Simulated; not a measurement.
**NbRu: single points about a listed cell**

A set of self-consistent runs on NbRu under swapped elements, distortions that keep the symmetry, other functionals, to map its energy surface near the listed cell.

Computed with an electronic-structure code (DFT PBE, scalar-relativistic, plane waves, PAW, unless a step's input says otherwise).

## (1) The starting structure

It takes space group P4/mmm (No. 123, tetragonal). The conventional cell has a = 3.000 Å, b = 3.000 Å, c = 3.380 Å, α = 90.00°, β = 90.00°, γ = 90.00°. Nb (site symmetry 4/mmm) is surrounded by 8 Ru at 2.71 Å and 4 Nb at 3.00 Å. Ru (site symmetry 4/mmm) is surrounded by 8 Nb at 2.71 Å and 4 Ru at 3.00 Å.

Structure file:

```xyz
2
Lattice="3.0000 0.0000 0.0000 0.0000 3.0000 0.0000 0.0000 0.0000 3.3800" Properties=species:S:1:pos:R:3 pbc="T T T"
Nb    0.0000    0.0000    0.0000
Ru    1.5000    1.5000    1.6900
```

The structure comes from the Crystallography Open Database.

(A quick probe on a coarse mesh, which set the mesh and smearing, is not shown.)

## (3) Reference: the cell as listed

Contents of input.yaml:

```yaml
crystal:
  lattice:
    - [3.0, 0.0, 0.0]
    - [0.0, 3.0, 0.0]
    - [0.0, 0.0, 3.38]
  atoms:
    - { symbol: Nb, position: [0.0, 0.0, 0.0] }
    - { symbol: Ru, position: [0.5, 0.5, 0.5] }
basis:
  ecutwfc: 420
kpoints:
  mp_grid: { grid: [14, 14, 12] }
hamiltonian:
  xc: pbe
scf:
  occupations: { method: gaussian, width: 0.1 }
output:
  forces: true
  stress: true
  eigenvalues: true
  populations: true
```

## (4) Another functional, on a distorted cell: PBEsol

Changes to input.yaml since step 3:

```diff
@@ -2,5 +2,5 @@
   lattice:
-    - [3.0, 0.0, 0.0]
-    - [0.0, 3.0, 0.0]
-    - [0.0, 0.0, 3.38]
+    - [2.95011, 0.0, 0.0]
+    - [0.0, 2.95011, 0.0]
+    - [0.0, 0.0, 3.3237906]
   atoms:
@@ -13,3 +13,3 @@
 hamiltonian:
-  xc: pbe
+  xc: pbesol
 scf:
@@ -20,2 +20 @@
   eigenvalues: true
-  populations: true
```

## (5) Substitution of an element, cell strained: Nb → Ag, first probe

Contents of input.yaml:

```yaml
crystal:
  lattice:
    - [2.826249, 0.0, 0.0]
    - [0.0, 2.826249, 0.0]
    - [0.0, 0.0, 3.3795827335]
  atoms:
    - { symbol: Ag, position: [0.0, 0.0, 0.0] }
    - { symbol: Ru, position: [0.5, 0.5, 0.5] }
basis:
  ecutwfc: 420
kpoints:
  mp_grid: { grid: [6, 6, 6] }
hamiltonian:
  xc: pbe
scf:
  occupations: { method: gaussian, width: 0.1 }
output:
  forces: true
  stress: true
  eigenvalues: true
```

## (6) One element swapped, cell strained: Nb → Ag

Changes to input.yaml since step 5:

```diff
@@ -11,3 +11,3 @@
 kpoints:
-  mp_grid: { grid: [6, 6, 6] }
+  mp_grid: { grid: [14, 14, 12] }
 hamiltonian:
```

## (7) A distortion that keeps the symmetry

Contents of input.yaml:

```yaml
crystal:
  lattice:
    - [2.9832, 0.0, 0.0]
    - [0.0, 2.9832, 0.0]
    - [0.0, 0.0, 3.563872]
  atoms:
    - { symbol: Nb, position: [0.0, 0.0, 0.0] }
    - { symbol: Ru, position: [0.5, 0.5, 0.5] }
basis:
  ecutwfc: 420
kpoints:
  mp_grid: { grid: [14, 14, 12] }
hamiltonian:
  xc: pbe
scf:
  occupations: { method: gaussian, width: 0.1 }
output:
  forces: true
  stress: true
  eigenvalues: true
```

## (8) A distortion that keeps the symmetry

Changes to input.yaml since step 7:

```diff
@@ -2,5 +2,5 @@
   lattice:
-    - [2.9832, 0.0, 0.0]
-    - [0.0, 2.9832, 0.0]
-    - [0.0, 0.0, 3.563872]
+    - [2.97219, 0.0, 0.0]
+    - [0.0, 2.97219, 0.0]
+    - [0.0, 0.0, 3.4500674]
   atoms:
@@ -20 +20,2 @@
   eigenvalues: true
+  populations: true
```

## (9) Functional and cell changed: r2SCAN

Changes to input.yaml since step 8:

```diff
@@ -2,5 +2,5 @@
   lattice:
-    - [2.97219, 0.0, 0.0]
-    - [0.0, 2.97219, 0.0]
-    - [0.0, 0.0, 3.4500674]
+    - [2.94057, 0.0, 0.0]
+    - [0.0, 2.94057, 0.0]
+    - [0.0, 0.0, 3.2623422]
   atoms:
@@ -9,3 +9,3 @@
 basis:
-  ecutwfc: 420
+  ecutwfc: 500
 kpoints:
@@ -13,3 +13,3 @@
 hamiltonian:
-  xc: pbe
+  xc: r2scan
 scf:
```

(Steps that only read results are left out.)

Q: Predict the outcome of this session. Wanted: for each run, case; energy; pressure; largest force.

As calculated:

| step | case | energy (meV/atom) | pressure (GPa) | largest force (eV/Å) | gap on the mesh (eV) |
| --- | --- | --- | --- | --- | --- |
|  | listed cell | 0 | 13.0 | 0.00 | 0.00 |
| 4 | another functional, on a distorted cell: PBEsol | n/a | 19.9 | 0.00 | 0.00 |
| 6 | one element swapped, cell strained: Nb → Ag | n/a | 37.9 | 0.00 | 0.00 |
| 7 | a distortion that keeps the symmetry | -8.7 | 1.9 | 0.00 | 0.00 |
| 8 | a distortion that keeps the symmetry | +4.0 | 12.3 | 0.00 | 0.00 |
| 9 | functional and cell changed: r2SCAN | n/a | 35.3 | 0.00 | 0.00 |

Energies are counted from the listed cell, with the smearing taken to zero. Other atoms or functionals have another zero of energy (n/a). A gap of 0.00 means none on the mesh at this level.

In words: At the listed geometry the pressure is 13.0 GPa and the largest force 0.00 eV/Å: not this functional's equilibrium. Step 7 lies 8.7 meV/atom under the listed cell, so the listed cell is not the lowest arrangement at this level. The costliest is step 8, at 4 meV/atom. The distorted cells of the listed formula and level show no gap on the mesh.

Wall times with 2 atoms in the input: PBE single point (6 runs), 0.48 to 14 s each; PBEsol single point, 14 s; r2SCAN single point, 33 s. They ran on one thread of AMD EPYC 9R45 (Zen 5), where recorded. This isn't a like-for-like benchmark. Some hosts were shared with other jobs. The program was a development build.
